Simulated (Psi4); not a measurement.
# AgF (SMILES [F][Ag]): BLYP/def2-TZVP (core potential)

What is the energy change on altering one bond length of AgF at BLYP/def2-TZVP (core potential)? 

The calculation is run with Psi4 1.11.

## (1) Starting point

The species is AgF (2 atoms), meant as a singlet with charge 0. SMILES: `[F][Ag]`. Geometry: relaxed at PBE0-D4/def2-TZVP.

Bond lengths: F1–Ag2 1.986 Å.

## (2) A single-point energy at BLYP/def2-TZVP (core potential)

The input, job.dat:

```
memory 1.6 GB

molecule {
  0 1
  F      1.62516447    -0.63173544     0.80426744
  Ag    -1.56941755     0.51797393    -0.79651956
  units au
  symmetry c1
  no_reorient
  no_com
}

set basis def2-TZVP
set puream true
set e_convergence 1e-09
set d_convergence 1e-08
set scf_type pk
set dft_radial_points 99
set dft_spherical_points 590

result, w = energy("blyp", return_wfn=True)
oeprop(w, "MAYER_INDICES", "MULLIKEN_CHARGES", "WIBERG_LOWDIN_INDICES", title="BLYP")
print_variables()
```

On the command line:

```console
$ psi4 job.dat job.out -n 1
```

job.out:

```text
[...]
    !!!  WARNING: ECP capability is in beta. Please check occupations closely.  !!!
[...]
  Running in c1 symmetry.
[...]
  Nuclear repulsion =   45.555955623270691
[...]
  Multiplicity = 1
[...]
  Nalpha       = 14
  Nbeta        = 14
[...]
    Number of basis functions: 71
[...]
   @RKS iter   1:  -246.65055890645220   -3.05676e-01   9.91423e-03 ADIIS/DIIS
[...]
   @RKS iter  12:  -246.83047050737028   -6.02540e-12   3.37537e-09 DIIS
[...]
    Orbital Energies [Eh]
    ---------------------
    Doubly Occupied:
       1A    -24.184176     2A     -3.599234     3A     -2.230958
       4A     -2.226141     5A     -2.226141     6A     -0.943483
       7A     -0.349732     8A     -0.316594     9A     -0.316594
      10A     -0.297558    11A     -0.297558    12A     -0.244461
      13A     -0.239990    14A     -0.239990
[...]
  @RKS Final Energy:  -246.83047050737028
   => Energetics <=
    Nuclear Repulsion Energy =             45.5559556232706910
    One-Electron Energy =                -491.9328805512494682
    Two-Electron Energy =                 224.1037392106367747
    DFT Exchange-Correlation Energy =     -24.5572847900282518
    Empirical Dispersion Energy =           0.0000000000000000
    VV10 Nonlocal Energy =                  0.0000000000000000
    Total Energy =                       -246.8304705073702792
[...]
 Multipole Moments:
 ------------------------------------------------------------------------------------
     Multipole            Electronic (a.u.)      Nuclear  (a.u.)        Total (a.u.)
 ------------------------------------------------------------------------------------
 L = 1.  Multiply by 2.5417464519 to convert [e a0] to [Debye]
 Dipole X            :         13.5077280          -15.1924532           -1.6847252
 Dipole Y            :         -3.5495640            4.1558857            0.6063217
 Dipole Z            :          7.0512583           -7.8954647           -0.8442064
 Magnitude           :                                                    1.9795478
[...]
  Mulliken Charges: (a.u.)
   Center  Symbol    Alpha    Beta     Spin     Total
       1     F     4.76473  4.76473  0.00000 -0.52947
       2    AG     9.23527  9.23527  0.00000  0.52947
   Total alpha = 14.00000, Total beta = 14.00000, Total charge = -0.00000
  Mayer Bond Indices:
[...]
```

It took 5.7 s on 1 thread of AMD EPYC 7R43 (Zen 3), shared host; peak memory 0.45 GiB.

## (3) The distorted shape at the same level

The input, input.in:

```
memory 1600 mb

molecule molecule1 {
  0 1
  F      2.10437823    -0.80420130     1.04439872
  Ag    -1.56941755     0.51797393    -0.79651956
  units au
  symmetry c1
}

set globals {
  basis def2-TZVP
  puream true
  e_convergence 1e-09
  d_convergence 1e-08
  scf_type pk
  dft_radial_points 99
  dft_spherical_points 590
}

energy("blyp")
```

On the command line:

```console
$ psi4 input.in input.out -n 1
```

input.out:

```text
[...]
    !!!  WARNING: ECP capability is in beta. Please check occupations closely.  !!!
[...]
  Running in c1 symmetry.
[...]
  Nuclear repulsion =   39.613589470313300
[...]
  Multiplicity = 1
[...]
  Nalpha       = 14
  Nbeta        = 14
[...]
    Number of basis functions: 71
[...]
   @RKS iter   1:  -246.61675530297649   -3.31006e-01   1.00977e-02 ADIIS/DIIS
[...]
   @RKS iter  13:  -246.81872045073445   -3.26850e-12   9.51510e-10 DIIS
[...]
    Orbital Energies [Eh]
    ---------------------
    Doubly Occupied:
       1A    -24.165350     2A     -3.605904     3A     -2.234592
       4A     -2.234519     5A     -2.234519     6A     -0.912037
       7A     -0.322993     8A     -0.310473     9A     -0.310473
      10A     -0.307708    11A     -0.307708    12A     -0.250529
      13A     -0.227794    14A     -0.227794
[...]
  @RKS Final Energy:  -246.81872045073445
   => Energetics <=
    Nuclear Repulsion Energy =             39.6135894703133005
    One-Electron Energy =                -480.1609577138243594
    Two-Electron Energy =                 218.2595593047614955
    DFT Exchange-Correlation Energy =     -24.5309115119848720
    Empirical Dispersion Energy =           0.0000000000000000
    VV10 Nonlocal Energy =                  0.0000000000000000
    Total Energy =                       -246.8187204507344461
[...]
 Multipole Moments:
 ------------------------------------------------------------------------------------
     Multipole            Electronic (a.u.)      Nuclear  (a.u.)        Total (a.u.)
 ------------------------------------------------------------------------------------
 L = 1.  Multiply by 2.5417464519 to convert [e a0] to [Debye]
 Dipole X            :         -0.0000000           -0.0000000           -0.0000000
 Dipole Y            :          0.0000000            0.0000000            0.0000000
 Dipole Z            :        -22.9466587           20.6117982           -2.3348605
 Magnitude           :                                                    2.3348605
[...]
```

Wall time 5.7 s (1 thread of AMD EPYC 7R43 (Zen 3), shared host); peak memory 0.43 GiB.

## (4) Summary of results

At BLYP/def2-TZVP (core potential):

```
                                                          quantity          value
                                         first shape: total energy  -246.83047 Eh
                                        first shape: dipole moment         5.03 D
                                          first shape: HOMO energy       -6.53 eV
                                          first shape: LUMO energy       -4.28 eV
                                        first shape: HOMO–LUMO gap        2.25 eV
                                     distorted shape: total energy  -246.81872 Eh
                                    distorted shape: dipole moment         5.93 D
                                      distorted shape: HOMO energy       -6.20 eV
                                      distorted shape: LUMO energy       -4.69 eV
                                    distorted shape: HOMO–LUMO gap        1.51 eV
energy change with the F1–Ag2 bond stretched from 1.986 to 2.284 Å       0.320 eV
```

**Reading.** With the F1–Ag2 bond stretched from 1.986 to 2.284 Å the energy rises by 0.32 eV (30.8 kJ/mol). The first shape isn't relaxed at this level, so the change isn't measured from a minimum.
